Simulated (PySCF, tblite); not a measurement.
# C5H8BClO2: geometry, infrared bands and NMR shifts

Wanted: the infrared bands and NMR shifts of C5H8BClO2 (`OB(O)CC#CCCCl`), by calculation.

The runs use tblite 0.8.0 and PySCF 2.14.0, with density-fitted response routines of our own; the level of theory stands in each step. All values are computed, except where a source is named. Atoms count from 0, in the outputs and in this text.

## Step 1: The molecule as given

17 atoms, charge 0, multiplicity 1; geometry from: force field or distance geometry start.

Bonds of the start (Å): O0–B1 1.48, B1–O2 1.48, B1–C3 1.58, C3–C4 1.45, C4–C5 1.21, C5–C6 1.48, C6–C7 1.50, C7–Cl8 1.78, O0–H9 0.98, O2–H10 0.98, C3–H11 1.10, C3–H12 1.11, C6–H13 1.11, C6–H14 1.11, C7–H15 1.12, C7–H16 1.11.

## Step 2: Relaxing the molecule with GFN2-xTB

Job settings and geometry (Å):

```
{"job": {"kind": "relax", "xc": "GFN2-xTB", "basis": "xTB"}, "charge": 0, "multiplicity": 1}
O      4.041000    -0.108500    -0.682600
B      2.724100     0.136900    -0.043200
O      2.763300     0.079800     1.430300
C      1.460800    -0.288800    -0.894100
C      0.205300     0.144800    -0.303500
C     -0.841500     0.502700     0.175700
C     -2.124300     0.948800     0.753300
C     -3.295800     0.540000    -0.082700
Cl    -4.801400     1.102200     0.680500
H      4.333900     0.663800    -1.216500
H      3.458400    -0.577900     1.656200
H      1.577000     0.125700    -1.902000
H      1.470100    -1.398100    -0.897800
H     -2.121400     2.050500     0.846300
H     -2.259800     0.441800     1.736600
H     -3.350500    -0.581800    -0.126900
H     -3.246100     0.879600    -1.139600
```

Run with:

```
> OMP_NUM_THREADS=1 python probes_run.py task.json out
```

One launch serves the whole session: the jobs run in the order shown.

What it wrote:

```text
step      E/eV     max force
  0    -780.32194    3.820
  1    -780.75573    1.833
  2    -780.84957    4.048
  3    -780.94268    2.992
  4    -781.01799    0.884
  5    -781.07439    0.753
  6    -781.19602    1.512
  7    -781.25583    1.148
  8    -781.41573    0.806
  9    -781.45783    1.149
 10    -781.46600    1.269
 11    -781.50630    0.488
 12    -781.52286    0.412
 13    -781.56251    0.432
 14    -781.57220    0.308
 15    -781.59376    0.215
 16    -781.60271    0.216
 17    -781.60798    0.167
 18    -781.61200    0.280
 19    -781.61510    0.161
 20    -781.61821    0.187
 21    -781.62082    0.185
 22    -781.62379    0.135
 23    -781.62633    0.126
 24    -781.62849    0.094
 25    -781.63035    0.108
 26    -781.63200    0.100
 27    -781.63331    0.078
 28    -781.63425    0.074
 29    -781.63487    0.057
 30    -781.63528    0.039
 31    -781.63557    0.044
 32    -781.63583    0.047
 33    -781.63608    0.038
 34    -781.63633    0.039
 35    -781.63660    0.042
 36    -781.63688    0.040
 37    -781.63715    0.041
 38    -781.63741    0.035
 39    -781.63767    0.054
 40    -781.63794    0.065
 41    -781.63816    0.050
 42    -781.63831    0.028
 43    -781.63843    0.023
 44    -781.63854    0.029
 45    -781.63868    0.036
 46    -781.63880    0.027
 47    -781.63888    0.021
 48    -781.63894    0.017
 49    -781.63899    0.018
 50    -781.63903    0.013
 51    -781.63906    0.014
 52    -781.63909    0.016
 53    -781.63914    0.023
 54    -781.63919    0.028
 55    -781.63926    0.020
 56    -781.63931    0.019
 57    -781.63936    0.018
 58    -781.63942    0.031
 59    -781.63950    0.036
 60    -781.63956    0.023
 61    -781.63959    0.012
 62    -781.63960    0.010
```

Step by step: (not every step is listed)

| step | energy from step 0 (eV) | largest force (eV/Å) |
| --- | --- | --- |
| 0 | 0.0000 | 3.8200 |
| 1 | -0.4338 | 1.8333 |
| 2 | -0.5276 | 4.0476 |
| 3 | -0.6207 | 2.9925 |
| 4 | -0.6961 | 0.8842 |
| 5 | -0.7524 | 0.7526 |
| 6 | -0.8741 | 1.5125 |
| 7 | -0.9339 | 1.1482 |
| 8 | -1.0938 | 0.8056 |
| 12 | -1.2009 | 0.4121 |
| 16 | -1.2808 | 0.2157 |
| 20 | -1.2963 | 0.1867 |
| 24 | -1.3066 | 0.0942 |
| 28 | -1.3123 | 0.0740 |
| 32 | -1.3139 | 0.0469 |
| 36 | -1.3149 | 0.0396 |
| 40 | -1.3160 | 0.0649 |
| 44 | -1.3166 | 0.0287 |
| 48 | -1.3170 | 0.0170 |
| 52 | -1.3171 | 0.0156 |
| 56 | -1.3174 | 0.0195 |
| 57 | -1.3174 | 0.0185 |
| 58 | -1.3175 | 0.0313 |
| 59 | -1.3176 | 0.0356 |
| 60 | -1.3176 | 0.0228 |
| 61 | -1.3176 | 0.0121 |
| 62 | -1.3177 | 0.0101 |

Distances of close pairs at the start and the end, largest changes first:

| bond | before (Å) | after (Å) | change (Å) |
| --- | --- | --- | --- |
| B1–O2 | 1.475 | 1.343 | -0.132 |
| O0–B1 | 1.484 | 1.361 | -0.123 |
| C7–H15 | 1.124 | 1.090 | -0.034 |
| B1–C3 | 1.582 | 1.611 | +0.030 |
| C6–C7 | 1.496 | 1.525 | +0.028 |
| O0–H9 | 0.984 | 0.955 | -0.028 |
| O2–H10 | 0.983 | 0.958 | -0.025 |
| C5–C6 | 1.476 | 1.453 | -0.023 |

The next job starts from the end point, and lists it.

## Step 3: Vibrational analysis with GFN2-xTB

Job settings and geometry (Å):

```
{"job": {"kind": "ir", "xc": "GFN2-xTB", "basis": "xTB"}, "charge": 0, "multiplicity": 1}
O      3.953643     0.289756    -0.452432
B      2.739793    -0.096526     0.027209
O      2.625683    -0.331526     1.344367
C      1.459616    -0.320685    -0.925586
C      0.218153     0.123683    -0.324030
C     -0.794143     0.510153     0.188340
C     -2.044925     0.953849     0.779550
C     -3.213896     0.500661    -0.087816
Cl    -4.766531     1.046989     0.605663
H      4.024904     0.452946    -1.390799
H      3.429433    -0.186225     1.845122
H      1.584509     0.190550    -1.885311
H      1.366139    -1.389811    -1.139233
H     -2.045176     2.044283     0.861348
H     -2.141144     0.534607     1.784695
H     -3.257243    -0.586661    -0.151504
H     -3.145813     0.925449    -1.089493
```

What it wrote:

```text
mode    cm-1     km/mol
  1     -22.6      1.33
  2      11.0      0.15
  3      51.8      0.08
  4      62.2      1.82
  5      98.1      0.67
  6     218.8      4.60
  7     243.0      3.69
  8     273.8      0.36
  9     302.4      0.41
 10     352.2      4.74
 11     392.5      9.93
 12     406.8     13.47
 13     511.8      8.69
 14     537.9     91.98
 15     632.2    253.39
 16     729.8      0.50
 17     745.4     25.69
 18     781.0      3.51
 19     817.4     53.33
 20     836.0      0.93
 21     944.4    155.58
 22     955.7    140.98
 23     992.9      1.56
 24    1050.8      0.25
 25    1106.9      4.42
 26    1126.1     11.76
 27    1186.6    142.40
 28    1207.1    173.59
 29    1222.2     84.08
 30    1233.6      2.89
 31    1259.2    244.43
 32    1311.2     96.80
 33    1318.2    285.02
 34    1438.1      2.53
 35    1442.6      1.27
 36    1453.0      1.80
 37    2414.3     18.32
 38    2936.4     45.03
 39    2952.2     44.46
 40    2952.7     10.66
 41    2966.8     22.60
 42    2983.6     11.66
 43    2985.9      9.86
 44    3610.4     16.56
 45    3657.9     15.89
```

Which atoms move in the most intense modes:

| cm⁻¹ | km/mol | atoms |
| --- | --- | --- |
| 632 | 253.4 | H10 77 %, O2 11 % |
| 944 | 155.6 | H9 52 %, H10 29 %, O0 14 % |
| 956 | 141.0 | H10 36 %, H9 26 %, O2 25 % |
| 1187 | 142.4 | H11 29 %, H12 16 %, C4 12 %, C5 11 % |
| 1207 | 173.6 | B1 34 %, O0 12 % |
| 1259 | 244.4 | C3 28 %, B1 24 %, H11 14 % |
| 1311 | 96.8 | C6 26 %, H13 18 %, H14 17 %, B1 12 % |
| 1318 | 285.0 | B1 52 %, O2 13 % |

## Step 4: NMR shieldings: PBE0/pcSseg-1

Same as in step 3 but for these lines:

```diff
@@ -1,2 +1,2 @@
-{"job": {"kind": "ir", "xc": "GFN2-xTB", "basis": "xTB"}, "charge": 0, "multiplicity": 1}
+{"job": {"kind": "nmr", "xc": "PBE0", "basis": "pcSseg-1"}, "charge": 0, "multiplicity": 1}
 O      3.953643     0.289756    -0.452432
```

With the program's defaults for keys left out, this is: GIAO PBE0/pcSseg-1 NMR shielding, non-relativistic, gas phase.

What it wrote:

```text
coarse grid: 15272 points
cycle   1  E = -830.0386709222  dE =  1.253e+00  |g| = 8.994e-01  |ddm| = 4.162e+00
cycle   2  E = -829.9405892553  dE =  9.808e-02  |g| = 1.186e+00  |ddm| = 1.965e+00
cycle   3  E = -830.1911924762  dE = -2.506e-01  |g| = 9.490e-02  |ddm| = 1.258e+00
cycle   4  E = -830.1929903248  dE = -1.798e-03  |g| = 2.839e-02  |ddm| = 1.389e-01
cycle   5  E = -830.1931744751  dE = -1.842e-04  |g| = 6.887e-03  |ddm| = 3.862e-02
cycle   6  E = -830.1931817602  dE = -7.285e-06  |g| = 3.677e-03  |ddm| = 7.485e-03
cycle   7  E = -830.1931841388  dE = -2.379e-06  |g| = 1.251e-03  |ddm| = 3.400e-03
final grid: 144392 points
cycle   8  E = -830.2643677824  dE = -4.833e-05  |g| = 9.468e-03  |ddm| = 4.730e-02
cycle   9  E = -830.2643537037  dE =  1.408e-05  |g| = 1.251e-02  |ddm| = 2.319e-02
cycle  10  E = -830.2643860958  dE = -3.239e-05  |g| = 2.197e-03  |ddm| = 1.312e-02
cycle  11  E = -830.2643871140  dE = -1.018e-06  |g| = 7.351e-04  |ddm| = 2.177e-03
cycle  12  E = -830.2643872343  dE = -1.203e-07  |g| = 1.425e-04  |ddm| = 6.373e-04
cycle  13  E = -830.2643872385  dE = -4.177e-09  |g| = 3.194e-05  |ddm| = 1.528e-04
cycle  14  E = -830.2643872386  dE = -1.910e-10  |g| = 1.028e-05  |ddm| = 3.696e-05
converged SCF energy = -830.2643872386

GIAO shielding tensors (ppm)
atom      isotropic    diamagn.    paramagn.     s11        s22        s33       span
  0 O      205.956     381.623    -175.668     93.634    256.259    267.974    174.340
  1 B       72.803     192.072    -119.269     60.123     65.341     92.944     32.821
  2 O      215.885     388.078    -172.193    112.163    253.805    281.687    169.525
  3 C      179.041     259.712     -80.671    166.478    177.843    192.802     26.324
  4 C      100.722     266.528    -165.805     11.462     23.577    267.128    255.666
  5 C      106.239     263.553    -157.314     20.215     22.822    275.681    255.466
  6 C      160.330     254.153     -93.823    139.255    158.521    183.215     43.960
  7 C      137.832     244.474    -106.642    108.998    133.415    171.082     62.084
  8 Cl     854.198    1142.559    -288.361    679.210    796.421   1086.962    407.752
  9 H       27.818      30.492      -2.674     22.029     24.847     36.577     14.548
 10 H       27.426      28.147      -0.720     21.717     22.966     37.597     15.880
 11 H       30.288      33.022      -2.734     24.635     30.185     36.045     11.411
 12 H       29.785      32.097      -2.311     24.676     29.014     35.667     10.991
 13 H       29.161      30.281      -1.120     23.618     30.249     33.616      9.998
 14 H       29.053      31.090      -2.037     23.452     30.218     33.489     10.037
 15 H       28.159      28.985      -0.826     22.130     29.028     33.319     11.189
 16 H       28.200      28.766      -0.566     22.096     29.083     33.421     11.326
```

Wall time 69 s (1 thread of Arm Neoverse N1, shared host); peak memory 0.88 GiB.

Shifts follow as δ = σ(reference) − σ, with reference shieldings (ppm) from runs at the same level and on the same kind of geometry: ¹H TMS 31.72, ¹³C TMS 186.9, ¹⁷O H2O 336.1, ¹¹B BF3·OEt2 100.1, ³⁵Cl HCl 950. The references are single molecules in the gas phase, so shifts against H2O, NH3, PH3, H3PO4 or CFCl3 are not on the usual liquid scales and can be off by tens of ppm. Atoms listed in one row are averaged.

| atoms | environment | σ (ppm) | δ (ppm) | δ scaled to CDCl3 |
| --- | --- | --- | --- | --- |
| C4 | alkyne carbon | 100.7 | 86.2 | 82.2 |
| C5 | alkyne carbon | 106.2 | 80.7 | 76.8 |
| C7 | sp3 CH2 bonded to Cl | 137.8 | 49.1 | 46.0 |
| C6 | propargylic sp3 CH2 | 160.3 | 26.6 | 24.0 |
| C3 | propargylic sp3 CH2 bonded to B | 179.0 | 7.9 | 5.8 |
| H9, H10 | hydrogen on an oxygen bonded to B | 27.62 | 4.09 | – |
| H15, H16 | hydrogen on an sp3 CH2 bonded to Cl | 28.18 | 3.54 | 3.44 |
| H13, H14 | hydrogen on a propargylic sp3 CH2 | 29.11 | 2.61 | 2.57 |
| H11, H12 | hydrogen on a propargylic sp3 CH2 bonded to B | 30.04 | 1.68 | 1.69 |
| O0, O2 | oxygen bonded to B, H | 210.9 | 125.2 | – |
| B1 | boron bonded to C, 2 O | 72.8 | 27.3 | – |
| Cl8 | chlorine bonded to C | 854 | 96 | – |

The scaled column applies a straight-line fit of computed shieldings to shifts measured in CDCl3, with any fitted terms for Cl, Br or S neighbours (root-mean-square error 0.16 ppm for H, 1.9 ppm for C).

The run also stored atomic charges by several schemes (e):

| atoms | Mulliken | IAO | Hirshfeld | ESP fit |
| --- | --- | --- | --- | --- |
| O0, O2 | -0.40 | -0.55 | -0.26 | -0.73 |
| B1 | 0.59 | 0.54 | 0.26 | 0.81 |
| C3 | -0.42 | -0.45 | -0.13 | -0.55 |
| C4 | -0.12 | -0.04 | -0.06 | 0.08 |
| C5 | -0.16 | -0.09 | -0.07 | -0.28 |
| C6 | -0.18 | -0.27 | -0.06 | 0.14 |
| C7 | -0.21 | -0.23 | -0.03 | -0.27 |
| Cl8 | -0.17 | -0.12 | -0.08 | -0.18 |

Mayer bond orders: O0–B1 1.22, B1–O2 1.28, B1–C3 0.88, C3–C4 1.19, C4–C5 2.54, C5–C6 1.18, C6–C7 1.02, C7–Cl8 0.98.

Orbitals, density, ELF and potential are computed afterwards from the orbital file.

Frontier orbitals at PBE0/pcSseg-1, with the share of their density that lies nearest to each atom:

| orbital | energy (eV) | lies on |
| --- | --- | --- |
| HOMO | -7.21 | C4, C5 about 35 % each |
| LUMO | 0.61 | Cl8 18 %; C4, C7 about 12 % each; C5 8 % |

ELF in a plane through or near 8 of the atoms.

Ten even steps from '0' (0.00) to '9' (1.00):
```
0000000000000000000000000000
0000000000000000000000000000
0000000000000000000000000000
0000000200000000000000000000
0000004861200000034100000000
0000006986740000299800220000
0000001887840110399902652000
0000010178710564499607984100
0000264234303785835517576200
0000488745525785858857527300
0000378727967855626118488400
0000135427329278504444787400
0000013104536666206971465200
0000000005982123007980011000
0000000005981000003740000000
0000000001430000000000000000
0000000000000000000000000000
0000000000000000000000000000
0000000000000000000000000000
0000000000000000000000000000
```
The map spans 14.9 Å across and 9.4 Å up, centred on the molecule. Atoms in the plane (x, y in Å): B1 (-2.8, 0.3), C3 (-1.6, -0.8), C4 (-0.3, -0.3), C5 (0.8, 0.1), C7 (3.2, -0.4), Cl8 (4.9, 0.2), H10 (-3.3, 2.1), H14 (2.3, 1.6).

On the surface of density 0.002 e/bohr³ the electrostatic potential runs from -1.45 V near O2 to 2.41 V near H9.

## Step 5: What came out

```
                                                               quantity                            value
                              strongest single infrared mode (GFN2-xTB)            1318 cm⁻¹, 285 km/mol
                                           zero-point energy (GFN2-xTB)                    78.2 kcal/mol
                                 ¹³C shifts against TMS (PBE0/pcSseg-1)  86.2, 80.7, 49.1, 26.6, 7.9 ppm
 ¹H shifts against TMS (PBE0/pcSseg-1, means over atoms taken as alike)       4.09, 3.54, 2.61, 1.68 ppm
¹⁷O shifts against H2O (PBE0/pcSseg-1, means over atoms taken as alike)                        125.2 ppm
                            ¹¹B shifts against BF3·OEt2 (PBE0/pcSseg-1)                         27.3 ppm
                                ³⁵Cl shifts against HCl (PBE0/pcSseg-1)                           96 ppm
                                  surface potential, least and greatest               -1.45 V and 2.41 V
```

**Reading.** The optimisation took 62 steps and gained 1.318 eV; among the close pairs (by a distance rule), B1–O2 changed most, from 1.475 to 1.343 Å. The lowest mode is imaginary (23i cm⁻¹), so the xTB geometry is not a minimum. The strongest single mode, at 1318 cm⁻¹, moves mainly B1. GFN2-xTB is a fitted tight-binding method: band positions and strengths are rough. Its intensities can rank the bands wrongly. At PBE0/pcSseg-1: The largest span, 408 ppm, is at Cl8, where the paramagnetic term is -288 ppm.
